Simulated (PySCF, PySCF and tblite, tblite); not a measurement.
# 3-fluoroanisole (C₇H₇FO): a path driven as rotation about a bond, and NMR exchange, part 2 of 2

PySCF and tblite. Atoms count from 0.

## Step 10: Shieldings, start: PBE0/pcSseg-1 in dimethylsulfoxide

What the job is given:

```
{"job": {"kind": "nmr", "xc": "PBE0", "basis": "pcSseg-1", "solvent": "dimethylsulfoxide", "pop": false}, "charge": 0, "multiplicity": 1}
C      2.652819     0.459800     0.086855
O      1.759007    -0.548904    -0.321981
C      0.427662    -0.337879    -0.169410
C     -0.410168    -1.373640    -0.592043
C     -1.779316    -1.258125    -0.481206
C     -2.353345    -0.113232     0.051073
C     -1.511093     0.898157     0.463501
F     -2.042195     2.025054     0.986927
C     -0.132967     0.815756     0.367429
H      2.494380     1.387081    -0.472691
H      2.566411     0.661457     1.159187
H      3.648534     0.075544    -0.128080
H      0.044568    -2.259603    -1.004761
H     -2.412464    -2.066779    -0.812090
H     -3.420930    -0.002191     0.145641
H      0.461497     1.646448     0.710237
```

Log:

```text
coarse grid: 14120 points
cycle   1  E = -445.3260095631  dE =  1.615e+00  |g| = 6.339e-01  |ddm| = 3.870e+00
cycle   2  E = -445.2796114018  dE =  4.640e-02  |g| = 8.305e-01  |ddm| = 1.191e+00
cycle   3  E = -445.3987585337  dE = -1.191e-01  |g| = 1.054e-01  |ddm| = 7.072e-01
cycle   4  E = -445.4009172831  dE = -2.159e-03  |g| = 3.647e-02  |ddm| = 1.030e-01
cycle   5  E = -445.4012015559  dE = -2.843e-04  |g| = 9.704e-03  |ddm| = 3.463e-02
cycle   6  E = -445.4012214943  dE = -1.994e-05  |g| = 2.747e-03  |ddm| = 9.900e-03
cycle   7  E = -445.4012231136  dE = -1.619e-06  |g| = 7.978e-04  |ddm| = 2.796e-03
final grid: 138872 points
cycle   8  E = -445.4710411748  dE = -4.291e-05  |g| = 1.160e-02  |ddm| = 5.477e-02
cycle   9  E = -445.4710141713  dE =  2.700e-05  |g| = 1.722e-02  |ddm| = 2.004e-02
cycle  10  E = -445.4710675223  dE = -5.335e-05  |g| = 1.608e-03  |ddm| = 1.272e-02
cycle  11  E = -445.4710680755  dE = -5.532e-07  |g| = 2.013e-04  |ddm| = 1.555e-03
cycle  12  E = -445.4710680821  dE = -6.616e-09  |g| = 1.140e-04  |ddm| = 3.142e-04
cycle  13  E = -445.4710680849  dE = -2.775e-09  |g| = 2.945e-05  |ddm| = 1.292e-04
cycle  14  E = -445.4710680851  dE = -1.955e-10  |g| = 8.529e-06  |ddm| = 3.166e-05
converged SCF energy = -445.4710680851

GIAO shielding tensors (ppm)
atom      isotropic    diamagn.    paramagn.     s11        s22        s33       span
  0 C      130.437     245.515    -115.078    101.737    109.769    179.804     78.067
  1 O      227.012     398.175    -171.163    118.564    271.145    291.327    172.763
  2 C       18.248     255.685    -237.436    -60.534      4.464    110.815    171.350
  3 C       68.039     253.122    -185.083    -18.366     55.795    166.687    185.053
  4 C       50.588     254.912    -204.324    -57.502     30.488    178.778    236.280
  5 C       75.130     257.008    -181.878     -5.787     60.662    170.514    176.301
  6 C       13.179     252.703    -239.524    -74.546     34.367     79.715    154.260
  7 F      292.409     478.655    -186.246    217.221    308.498    351.508    134.287
  8 C       84.426     259.626    -175.200     16.968     63.436    172.873    155.904
  9 H       27.754      29.135      -1.381     24.201     25.526     33.535      9.335
 10 H       27.756      29.136      -1.380     24.206     25.522     33.540      9.333
 11 H       27.256      27.372      -0.116     22.743     25.821     33.206     10.463
 12 H       24.555      31.678      -7.123     20.636     24.960     28.068      7.432
 13 H       23.906      29.750      -5.844     20.477     24.956     26.285      5.808
 14 H       24.593      29.328      -4.735     21.000     25.605     27.174      6.174
 15 H       24.785      32.560      -7.775     20.197     24.623     29.535      9.338
```

Run time: 56 s. Hardware: 1 thread of AMD EPYC, shared host; peak memory 1 GiB.

Key values: HOMO -6.70 eV, LUMO -0.29 eV; dipole 1.76 D.

## Step 11: Single-point energy, saddle of leg 1: PBE0/pcSseg-1 in dimethylsulfoxide

What the job is given:

```
{"job": {"kind": "sp", "xc": "PBE0", "basis": "pcSseg-1", "solvent": "dimethylsulfoxide", "pop": false}, "charge": 0, "multiplicity": 1}
C      2.629256     0.065512     0.210167
O      1.709316     0.217386    -0.850560
C      0.389093     0.089082    -0.472019
C     -0.228757    -1.156108    -0.498262
C     -1.565416    -1.274836    -0.161377
C     -2.299393    -0.161859     0.210440
C     -1.666203     1.067226     0.231947
F     -2.370779     2.160278     0.591598
C     -0.333158     1.216179    -0.098780
H      2.475194     0.826814     0.983000
H      2.548784    -0.926377     0.668818
H      3.618374     0.185588    -0.227152
H      0.344433    -2.020702    -0.795736
H     -2.041442    -2.243026    -0.188415
H     -3.341670    -0.233980     0.476547
H      0.132368     2.188822    -0.080216
```

Log:

```text
coarse grid: 14120 points
cycle   1  E = -445.3172185057  dE =  1.585e+00  |g| = 6.471e-01  |ddm| = 3.865e+00
cycle   2  E = -445.2696419886  dE =  4.758e-02  |g| = 8.469e-01  |ddm| = 1.295e+00
cycle   3  E = -445.3930497642  dE = -1.234e-01  |g| = 8.975e-02  |ddm| = 7.768e-01
cycle   4  E = -445.3946010017  dE = -1.551e-03  |g| = 3.251e-02  |ddm| = 9.118e-02
cycle   5  E = -445.3948386060  dE = -2.376e-04  |g| = 8.846e-03  |ddm| = 3.117e-02
cycle   6  E = -445.3948553558  dE = -1.675e-05  |g| = 2.371e-03  |ddm| = 8.226e-03
cycle   7  E = -445.3948565813  dE = -1.225e-06  |g| = 4.989e-04  |ddm| = 2.273e-03
final grid: 138872 points
cycle   8  E = -445.4650964874  dE = -3.363e-05  |g| = 1.142e-02  |ddm| = 4.014e-02
cycle   9  E = -445.4650743551  dE =  2.213e-05  |g| = 1.627e-02  |ddm| = 2.067e-02
cycle  10  E = -445.4651219142  dE = -4.756e-05  |g| = 1.302e-03  |ddm| = 1.283e-02
cycle  11  E = -445.4651222667  dE = -3.525e-07  |g| = 1.548e-04  |ddm| = 1.363e-03
cycle  12  E = -445.4651222711  dE = -4.410e-09  |g| = 6.463e-05  |ddm| = 1.897e-04
cycle  13  E = -445.4651222720  dE = -8.739e-10  |g| = 2.220e-05  |ddm| = 7.472e-05
converged SCF energy = -445.4651222720
```

It took 27 s on 1 thread of AMD EPYC, shared host; peak memory 0.69 GiB.

In short: HOMO -7.25 eV, LUMO -0.46 eV; dipole 2.58 D.

## Step 12: Shieldings, end: PBE0/pcSseg-1 in dimethylsulfoxide

What the job is given:

```
{"job": {"kind": "nmr", "xc": "PBE0", "basis": "pcSseg-1", "solvent": "dimethylsulfoxide", "pop": false}, "charge": 0, "multiplicity": 1}
C      2.688911    -0.246032    -0.080189
O      1.699129     0.753764    -0.133050
C      0.394949     0.385954    -0.049973
C     -0.061357    -0.922454     0.081874
C     -1.420852    -1.178652     0.156417
C     -2.346758    -0.154506     0.102040
C     -1.873785     1.140105    -0.028933
F     -2.759246     2.157194    -0.084647
C     -0.529615     1.430225    -0.105250
H      2.659731    -0.790665     0.868854
H      2.591099    -0.953076    -0.910031
H      3.639448     0.278025    -0.164602
H      0.630288    -1.748148     0.126509
H     -1.759690    -2.198422     0.258513
H     -3.406451    -0.341372     0.158452
H     -0.185248     2.445972    -0.206252
```

Log:

```text
coarse grid: 14120 points
cycle   1  E = -445.3261978492  dE =  1.615e+00  |g| = 6.330e-01  |ddm| = 3.858e+00
cycle   2  E = -445.2837499540  dE =  4.245e-02  |g| = 8.202e-01  |ddm| = 1.129e+00
cycle   3  E = -445.3986961186  dE = -1.149e-01  |g| = 1.005e-01  |ddm| = 6.491e-01
cycle   4  E = -445.4005759909  dE = -1.880e-03  |g| = 3.586e-02  |ddm| = 9.477e-02
cycle   5  E = -445.4008467790  dE = -2.708e-04  |g| = 9.548e-03  |ddm| = 3.331e-02
cycle   6  E = -445.4008661498  dE = -1.937e-05  |g| = 2.614e-03  |ddm| = 9.564e-03
cycle   7  E = -445.4008676213  dE = -1.472e-06  |g| = 7.832e-04  |ddm| = 2.735e-03
final grid: 138872 points
cycle   8  E = -445.4707938020  dE = -4.239e-05  |g| = 1.139e-02  |ddm| = 4.785e-02
cycle   9  E = -445.4707683463  dE =  2.546e-05  |g| = 1.686e-02  |ddm| = 1.962e-02
cycle  10  E = -445.4708191455  dE = -5.080e-05  |g| = 1.532e-03  |ddm| = 1.225e-02
cycle  11  E = -445.4708196476  dE = -5.021e-07  |g| = 2.018e-04  |ddm| = 1.472e-03
cycle  12  E = -445.4708196540  dE = -6.397e-09  |g| = 1.126e-04  |ddm| = 2.887e-04
cycle  13  E = -445.4708196564  dE = -2.335e-09  |g| = 2.797e-05  |ddm| = 1.238e-04
cycle  14  E = -445.4708196565  dE = -1.515e-10  |g| = 7.869e-06  |ddm| = 2.828e-05
converged SCF energy = -445.4708196565

GIAO shielding tensors (ppm)
atom      isotropic    diamagn.    paramagn.     s11        s22        s33       span
  0 C      130.189     245.475    -115.286    100.976    109.873    179.718     78.741
  1 O      226.608     398.178    -171.570    120.762    270.353    288.709    167.947
  2 C       18.381     255.731    -237.350    -60.643      4.946    110.839    171.481
  3 C       76.669     258.277    -181.608     -9.433     55.029    184.411    193.844
  4 C       49.833     255.016    -205.183    -59.013     30.036    178.475    237.488
  5 C       73.981     256.654    -182.674     -7.822     59.641    170.123    177.945
  6 C       13.801     255.272    -241.471    -72.896     33.534     80.764    153.660
  7 F      294.045     478.936    -184.891    220.128    308.060    353.946    133.817
  8 C       77.289     254.199    -176.910     11.480     63.292    157.096    145.615
  9 H       27.721      29.271      -1.550     24.289     25.266     33.608      9.319
 10 H       27.712      29.271      -1.559     24.261     25.283     33.592      9.331
 11 H       27.262      27.443      -0.181     22.771     25.812     33.202     10.431
 12 H       24.724      33.421      -8.697     20.341     24.844     28.986      8.645
 13 H       23.839      30.585      -6.746     20.359     24.641     26.515      6.156
 14 H       24.567      29.185      -4.617     21.020     25.645     27.037      6.018
 15 H       24.642      30.787      -6.144     20.428     25.018     28.481      8.053
```

Wall time 55 s (1 thread of AMD EPYC, shared host); peak memory 0.94 GiB.

In short: HOMO -6.74 eV, LUMO -0.37 eV; dipole 3.93 D.

## Step 13: Second level: PBE0/pcSseg-1 + D3(BJ), IEF-PCM dimethylsulfoxide

What the job is given:

```
{"job": {"smiles": "COc1cccc(F)c1", "charge": 0, "mult": 1, "motion": "rotation", "what": "aryl ether", "atoms": [2, 1], "drives": [{"terms": [["t", [3, 2, 1, 0], 0.5], ["t", [8, 2, 1, 0], 0.5]], "by": 180, "n": 12}], "study": "path", "level": {"kind": "nmr", "xc": "PBE0", "basis": "pcSseg-1", "wide": true, "solvent": "dimethylsulfoxide"}, "fields": [80, 200, 600], "first": 1, "seed": 80, "kind": "pathvar"}, "charge": 0, "multiplicity": 1}
C      2.652819     0.459800     0.086855
O      1.759007    -0.548904    -0.321981
C      0.427662    -0.337879    -0.169410
C     -0.410168    -1.373640    -0.592043
C     -1.779316    -1.258125    -0.481206
C     -2.353345    -0.113232     0.051073
C     -1.511093     0.898157     0.463501
F     -2.042195     2.025054     0.986927
C     -0.132967     0.815756     0.367429
H      2.494380     1.387081    -0.472691
H      2.566411     0.661457     1.159187
H      3.648534     0.075544    -0.128080
H      0.044568    -2.259603    -1.004761
H     -2.412464    -2.066779    -0.812090
H     -3.420930    -0.002191     0.145641
H      0.461497     1.646448     0.710237
```

Log:

```text
stationary points (kcal/mol above the start)
  n  kind          group   xTB      DFT    lowest mode
  0  minimum      Cs       0.00     0.00      99.3
  1  saddle       C1       5.24     3.70     -77.6
  2  minimum      Cs       0.34     0.16      89.4

GFN2-xTB energies: T/K, barrier G, reaction G (kcal/mol), k forward, k back (1/s)
 150.00     4.82     0.34   6.01e+05   1.88e+06
 200.00     4.87     0.35      4e+07   9.54e+07
 250.00     4.93     0.35   5.06e+08   1.03e+09
 298.15     5.01     0.36   2.63e+09   4.81e+09
 350.00     5.11     0.37   9.39e+09   1.59e+10
 400.00     5.22     0.37   2.35e+10   3.76e+10
 500.00     5.46     0.39   8.58e+10   1.27e+11

PBE0/pcSseg-1 + D3(BJ) energies: T/K, barrier G, reaction G (kcal/mol), k forward, k back (1/s)
 150.00     3.16     0.21   1.57e+08   3.16e+08
 200.00     3.21     0.21    2.6e+09   4.45e+09
 250.00     3.27     0.22   1.43e+10   2.22e+10
 298.15     3.35     0.23   4.33e+10   6.33e+10
 350.00     3.45     0.23   1.02e+11   1.43e+11
 400.00     3.56     0.24    1.9e+11   2.57e+11
 500.00     3.80     0.26   4.56e+11   5.91e+11

PBE0/pcSseg-1 + D3(BJ), IEF-PCM dimethylsulfoxide energies: T/K, barrier G, reaction G (kcal/mol), k forward, k back (1/s)
 150.00     3.28     0.16   1.04e+08    1.8e+08
 200.00     3.33     0.17    1.9e+09   2.91e+09
 250.00     3.40     0.18   1.11e+10   1.58e+10
 298.15     3.48     0.18    3.5e+10   4.76e+10
 350.00     3.58     0.19   8.53e+10   1.12e+11
 400.00     3.68     0.20   1.62e+11   2.08e+11
 500.00     3.92     0.21   4.02e+11   4.99e+11
```

Run time: 5.7 min. Hardware: 1 thread of AMD EPYC, shared host; peak memory 1 GiB. This counts the runs that the step sums up.

Barriers by level (kcal/mol; entropies in cal/(mol K)). Zero-point and thermal terms come from xTB in every row. ΔG‡ leaves symmetry out; the rate counts equivalent paths (a factor of 2); effective ΔG‡, where given, is the barrier that would give that rate by Eyring's equation alone:

| level | ΔE‡ | with zero-point | ΔH‡ | ΔS‡ | ΔG‡ (298 K) | ΔE of reaction | k at 298 K (1/s) | effective ΔG‡ |
| --- | --- | --- | --- | --- | --- | --- | --- | --- |
| GFN2-xTB | 5.24 | 4.75 | 4.42 | -2.0 | 5.01 | 0.34 | 2.6e+09 | 4.60 |
| PBE0/pcSseg-1 + D3(BJ) | 3.58 | 3.09 | 2.76 | -2.0 | 3.35 | 0.21 | 4.3e+10 | 2.94 |
| PBE0/pcSseg-1 + D3(BJ), IEF-PCM dimethylsulfoxide | 3.70 | 3.21 | 2.88 | -2.0 | 3.48 | 0.16 | 3.5e+10 | 3.07 |

## Step 14: Summary of results

The summary covers parts 1 to 2.

```
                        quantity                             value
barrier (PBE0/pcSseg-1 + D3(BJ))  ΔE‡ 3.6, ΔG‡(298 K) 3.4 kcal/mol
              barrier (GFN2-xTB)                  ΔE‡ 5.2 kcal/mol
                   rate at 298 K                       4.3e+10 s⁻¹
                 end of the path       0.2 kcal/mol from the start
```

In words: The barrier is 3.6 kcal/mol at the DFT level (xTB: 5.2); with thermal terms and the count of paths the DFT value gives a rate of 4.3e+10 s⁻¹ at 298 K. An error of 1.4 kcal/mol changes that rate tenfold. PBE0/pcSseg-1 + D3(BJ), IEF-PCM dimethylsulfoxide moves the barrier from 3.6 to 3.7 kcal/mol.
